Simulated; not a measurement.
**Sn4Pd: a Sn atom hops into a vacancy**

Aim: the barrier for Sn6 to jump 3.08 Å into the empty Sn site beside it, in one cell of Sn4Pd with one Sn atom removed. The band relaxes its own ends first.

Method: DFT LDA, plane waves, PAW, scalar-relativistic, no spin polarisation.

## (1) Starting point

The cell holds 9 atoms (Pd2Sn7): a = 6.626 Å, b = 6.626 Å, c = 6.446 Å, α = 90.00°, β = 90.00°, γ = 121.26°.

The empty site lies at (7.58, 1.43, -2.70) Å, and Sn6 starts at (5.41, 1.40, -0.52) Å. All atoms were shaken by about 0.02 Å to break the symmetry.

As a file:

```
CELL_PARAMETERS angstrom
3.25000 5.77439 0.00000
3.25000 -5.77439 0.00000
0.00000 0.00000 -6.44642
ATOMIC_POSITIONS crystal
Sn 0.45515 0.21003 0.91250
Sn 0.04617 0.29191 0.92318
Sn 0.70556 0.95555 0.58188
Sn 0.78734 0.54180 0.58488
Sn 0.54770 0.79103 0.07691
Sn 0.95323 0.71123 0.08022
Sn 0.21402 0.45644 0.41611
Pd 0.24167 0.74661 0.75065
Pd 0.74860 0.24867 0.25083
```

## (2) The band

crystal.atoms is the first end and neb.final_atoms the second, which differs in Sn6 alone.

Input file input.yaml:

```yaml
crystal:
  lattice:
    - [3.25000026, 5.77439232, 0.0]
    - [3.25000026, -5.77439232, 0.0]
    - [0.0, 0.0, -6.44641994]
  atoms:
    - { symbol: Sn, position: [0.45514889, 0.2100263, 0.91249676] }
    - { symbol: Sn, position: [0.04616555, 0.29191414, 0.92317767] }
    - { symbol: Sn, position: [0.70555511, 0.95554776, 0.58188121] }
    - { symbol: Sn, position: [0.78734278, 0.54179793, 0.58487673] }
    - { symbol: Sn, position: [0.54769619, 0.79102741, 0.07690885] }
    - { symbol: Sn, position: [0.95322584, 0.71122741, 0.08022491] }
    - { symbol: Sn, position: [0.21401644, 0.45643558, 0.41611299] }
    - { symbol: Pd, position: [0.2416727, 0.74660554, 0.75065358] }
    - { symbol: Pd, position: [0.7485954, 0.24867121, 0.25083415] }
kpoints:
  mp_grid: { grid: [3, 3, 2] }
magnetization:
  spin_polarized: false
scf:
  occupations: { method: cold, width: 0.15 }
hamiltonian:
  pseudopotentials: { kind: paw }
  xc: lda
basis:
  ecutwfc: 420
neb:
  images: 3
  relax_end_points: true
  climbing: true
  f_tol: 0.1
  max_iterations: 40
  order_check: false
  final_atoms:
    - { symbol: Sn, position: [0.45514889, 0.2100263, 0.91249676] }
    - { symbol: Sn, position: [0.04616555, 0.29191414, 0.92317767] }
    - { symbol: Sn, position: [0.70555511, 0.95554776, 0.58188121] }
    - { symbol: Sn, position: [0.78734278, 0.54179793, 0.58487673] }
    - { symbol: Sn, position: [0.54769619, 0.79102741, 0.07690885] }
    - { symbol: Sn, position: [1.29055165, 1.04282408, 0.41922552] }
    - { symbol: Sn, position: [0.21401644, 0.45643558, 0.41611299] }
    - { symbol: Pd, position: [0.2416727, 0.74660554, 0.75065358] }
    - { symbol: Pd, position: [0.7485954, 0.24867121, 0.25083415] }
```

Run with:

```
$ dft run input.yaml --threads 4 --pin off --max-ram 8192MiB --backend cpu --events-out ev --progress --plain --runs-dir out
```

Output, shortened:

```text
Warning: neb: disabling space-group detection — the band's intermediate images generally break the endpoint symmetry, so no spatial operation reduces the k-mesh or symmetrises the density, except that a semilocal band can use its path's symmetry ahead of convergence; time reversal is [...]
Warning: RAYON_NUM_THREADS=4 ignored (pool sized by the plan → 4); use --threads N
[...]
Pseudopotentials: kind: paw
Pseudopotential: Sn, paw, valence charge 14, recommended cutoff 420 eV (normal), Sn.paw
Pseudopotential: Pd, paw, valence charge 18, recommended cutoff 420 eV (normal), Pd.paw
Functional definition: SPW92
[...]
parallel-image band execution: 3 concurrent image workers
NEB image 0
Crystal: 9 atoms, lattice volume = 241.957 Å³
Basis set: ecut = 420 eV, 4717 PW (Γ)
Bands: 81, of which v1, the nominal top of the filled ones, is band 67 counted from 1 (66 counted from 0)
Symmetry: 1 space group operations
k-points: 10 of 18 (time reversal used)
[...]
SCF iter   1: F=—  HF=-54846.751320 eV  |F-HF|=—  |Δ(HF+E_count)|=         —  Δρ=8.96e-3  dr2=2.00e-1  ethr=1.77e-3  ⟨swp⟩=6.7  Hψ=3229  notcnv=0
[...]
NSCF: frozen V_eff on 10 k-points
NEB image 4
[...]
NSCF: frozen V_eff on 10 k-points
NEB end point (image 0): max|allowed force component| = 6.635e-1 eV/Å (the criterion of neb.relax_end_points is 2.000e-2)
NEB end point (image 4): max|allowed force component| = 6.049e-1 eV/Å (the criterion of neb.relax_end_points is 2.000e-2)
NEB image 0, for its relaxation
[...]
NEB image 0, for its relaxation
[...]
NEB image 0, for its relaxation
[...]
NEB image 0, for its relaxation
[...]
SCF iter   3: F=—  HF=-54846.989853 eV  |F-HF|=—  |Δ(HF+E_count)|=   7.91e-2  S|Δr|=    0.00e0  Δρ=1.84e-3  dr2=1.14e-2  ethr=1.51e-4  ⟨swp⟩=2.0  Hψ=1484  notcnv=0  defer=57
```

## (3) The log goes on

Output, continued, shortened:

```text
SCF iter   4: F=—  HF=-54846.987739 eV  |F-HF|=—  |Δ(HF+E_count)|=   2.11e-3  S|Δr|=    0.00e0  Δρ=8.64e-4  dr2=2.34e-3  ethr=8.51e-6  ⟨swp⟩=2.0  Hψ=1404  notcnv=0  defer=57
[...]
NEB image 0, for its relaxation
[...]
NEB image 0, for its relaxation
[...]
NEB image 0, for its relaxation
[...]
NEB image 0
[...]
NSCF: frozen V_eff on 10 k-points
NEB end point (image 0): relaxed in 46 SCF iterations, 0.332197 eV lower, largest move of an atom 0.332 Å; not tested for a saddle point
NEB image 4, for its relaxation
[...]
NEB image 4, for its relaxation
[...]
NEB image 4, for its relaxation
[...]
NEB image 4, for its relaxation
[...]
NEB image 4, for its relaxation
[...]
NEB image 4, for its relaxation
SCF iter   1: F=—  HF=-54847.036698 eV  |F-HF|=—  |Δ(HF+E_count)|=         —  Δρ=1.05e-3  dr2=2.68e-3  ethr=1.48e-5  ⟨swp⟩=6.6  Hψ=2369  notcnv=0  defer=40
[...]
```

## (4) More of the same log

The log, continued, shortened:

```text
SCF iter   2: F=—  HF=-54847.036667 eV  |F-HF|=—  |Δ(HF+E_count)|=   3.07e-5  S|Δr|=    0.00e0  Δρ=8.32e-4  dr2=2.79e-3  ethr=2.00e-6  ⟨swp⟩=2.0  Hψ=1594  notcnv=0  defer=40
[...]
NEB image 4, for its relaxation
[...]
NEB image 4, for its relaxation
[...]
NEB image 4
[...]
NSCF: frozen V_eff on 10 k-points
NEB end point (image 4): relaxed in 50 SCF iterations, 0.325136 eV lower, largest move of an atom 0.350 Å; not tested for a saddle point
NEB image 1
[...]
NEB image 2
[...]
NEB image 3
[...]
SCF iter   8: F=-54846.719363 eV  HF=-54846.719363 eV  |F-HF|=2.04e-8  |Δ(HF+E_count)|=   7.68e-8  S|Δr|=    0.00e0  Δρ=2.76e-6  dr2=3.09e-8  ethr=7.46e-11  ⟨swp⟩=5.0  Hψ=2491  notcnv=0
[...]
NEB iter   1: max|band force component| = 4.392e-1 eV/Å  barrier→ = 0.5876 eV  barrier← = 0.5877 eV  CI = image 2  Δτ_max = 0.1175 Å  (44 SCF iters)
[...]
      4    3.7601     -0.000124                                 —
  climbing-image geometry (image 2):
  cell:  # Å, volume = 241.9570 Å³
    - [3.25000026, 5.77439232, 0.0]
    - [3.25000026, -5.77439232, 0.0]
    - [0.0, 0.0, -6.44641994]
  atoms:
    - { symbol: Sn, position: [0.4659751590317647, 0.21894042266225344, 0.9268943554545694] }
    - { symbol: Sn, position: [0.029606117816528582, 0.3172463401428789, 0.9173720585665611] }
    - { symbol: Sn, position: [0.681194801271293, 0.9688653163401764, 0.5820588221881318] }
    - { symbol: Sn, position: [0.7799952707130533, 0.5329607550592099, 0.5721372052820642] }
    - { symbol: Sn, position: [0.55739232278947, 0.788176919767062, 0.06261891710275413] }
    - { symbol: Sn, position: [1.1523388647721433, 0.8466307115198888, 0.2493734616659469] }
    - { symbol: Sn, position: [0.21007128037872078, 0.44122096144334655, 0.43669369960999377] }
    - { symbol: Pd, position: [0.24042129608438495, 0.7581043207417886, 0.749841481295012] }
    - { symbol: Pd, position: [0.7510866921426418, 0.24690586732339598, 0.24967715383496653] }
```

Wall time 2.8 min (4 threads of Arm Neoverse V1, shared host); peak memory 1.2 GiB.

## (5) The band, image by image

Images 0 and 4 are the ends. Energies count from image 0; the path length is the program's own measure over all atoms.

| image | path (Å) | energy (eV) | Sn6 x y z (Å) | band force (eV/Å) |
| --- | --- | --- | --- | --- |
| 0 | 0.000 | 0.0000 | 5.27 1.37 -0.41 | - |
| 1 | 0.943 | 0.1641 | 5.84 1.68 -1.01 | 0.014 |
| 2* | 1.886 | 0.4678 | 6.50 1.77 -1.61 | 0.023 |
| 3 | 2.823 | 0.1663 | 7.15 1.68 -2.20 | 0.014 |
| 4 | 3.760 | -0.0001 | 7.72 1.38 -2.80 | - |

The star marks the climbing image.

image, energy (eV) and a bar:
```
        0      0.000 
        1      0.164 ###########
        2      0.468 ##############################
        3      0.166 ###########
        4      0.000
```

The top of the band by iteration:

| iteration | highest image above image 0 (eV) | largest band force (eV/Å) |
| --- | --- | --- |
| 1 | 0.5876 | 0.439 |
| 2 | 0.5279 | 0.255 |
| 3 | 0.4941 | 0.209 |
| 4 | 0.4724 | 0.106 |
| 5 | 0.4678 | 0.023 |

Positions of all images (Å):

```xyz
9
Lattice="3.250 5.774 0.000 3.250 -5.774 0.000 0.000 0.000 -6.446" Properties=species:S:1:pos:R:3 pbc="T T T" image=0 dE=0.0000
Sn    2.210    1.572   -5.852
Sn    1.072   -1.282   -5.871
Sn    5.372   -1.762   -3.662
Sn    4.421    1.415   -3.569
Sn    4.304   -1.549   -0.709
Sn    5.270    1.373   -0.406
Sn    2.126   -1.393   -2.942
Pd    3.191   -2.865   -4.998
Pd    3.405    3.025   -1.497
9
Lattice="3.250 5.774 0.000 3.250 -5.774 0.000 0.000 0.000 -6.446" Properties=species:S:1:pos:R:3 pbc="T T T" image=1 dE=0.1641
Sn    2.226    1.500   -5.954
Sn    1.064   -1.503   -5.809
Sn    5.363   -1.797   -3.694
Sn    4.309    1.398   -3.679
Sn    4.370   -1.378   -0.578
Sn    5.840    1.681   -1.013
Sn    2.168   -1.409   -2.848
Pd    3.205   -2.930   -4.961
Pd    3.371    2.980   -1.515
9
Lattice="3.250 5.774 0.000 3.250 -5.774 0.000 0.000 0.000 -6.446" Properties=species:S:1:pos:R:3 pbc="T T T" image=2 dE=0.4678
Sn    2.226    1.426   -5.975
Sn    1.127   -1.661   -5.914
Sn    5.363   -1.661   -3.752
Sn    4.267    1.426   -3.688
Sn    4.373   -1.333   -0.404
Sn    6.497    1.765   -1.608
Sn    2.117   -1.335   -2.815
Pd    3.245   -2.989   -4.834
Pd    3.243    2.911   -1.610
9
Lattice="3.250 5.774 0.000 3.250 -5.774 0.000 0.000 0.000 -6.446" Properties=species:S:1:pos:R:3 pbc="T T T" image=3 dE=0.1663
Sn    2.185    1.400   -5.985
Sn    1.128   -1.794   -5.971
Sn    5.427   -1.503   -3.855
Sn    4.266    1.501   -3.710
Sn    4.323   -1.405   -0.371
Sn    7.147    1.684   -2.202
Sn    2.120   -1.375   -2.642
Pd    3.286   -2.929   -4.705
Pd    3.120    2.981   -1.704
9
Lattice="3.250 5.774 0.000 3.250 -5.774 0.000 0.000 0.000 -6.446" Properties=species:S:1:pos:R:3 pbc="T T T" image=4 dE=-0.0001
Sn    2.065    1.420   -6.098
Sn    1.122   -1.764   -6.006
Sn    5.416   -1.279   -3.798
Sn    4.279    1.575   -3.814
Sn    4.363   -1.388   -0.276
Sn    7.720    1.380   -2.798
Sn    2.190   -1.542   -2.514
Pd    3.299   -2.867   -4.665
Pd    3.090    3.033   -1.725
```

## (6) What came out

| quantity | value |
| --- | --- |
| relaxation of the ends | 0.332 eV lower, moves up to 0.33 Å; 0.325 eV lower, moves up to 0.35 Å |
| barrier forwards | 0.47 eV |
| barrier backwards | 0.47 eV |
| second end relative to first | 0.000 eV |
| highest image | 2 of 0 to 4, climbing |
| band iterations | 5 |

**Reading.** The top lies 0.47 eV above the first end, or 18 kT at room temperature, which at an assumed attempt frequency of 10^13 s⁻¹ means a rate near 10^5 s⁻¹. Both ends agree in energy to 1 meV; they were built as equivalent. The input switches the test of curvatures off, so the top was not shown to be a first-order saddle. In 9 atoms the vacancy feels its images, and neither cell size nor mesh was tested. The k-mesh is coarse for this cell.
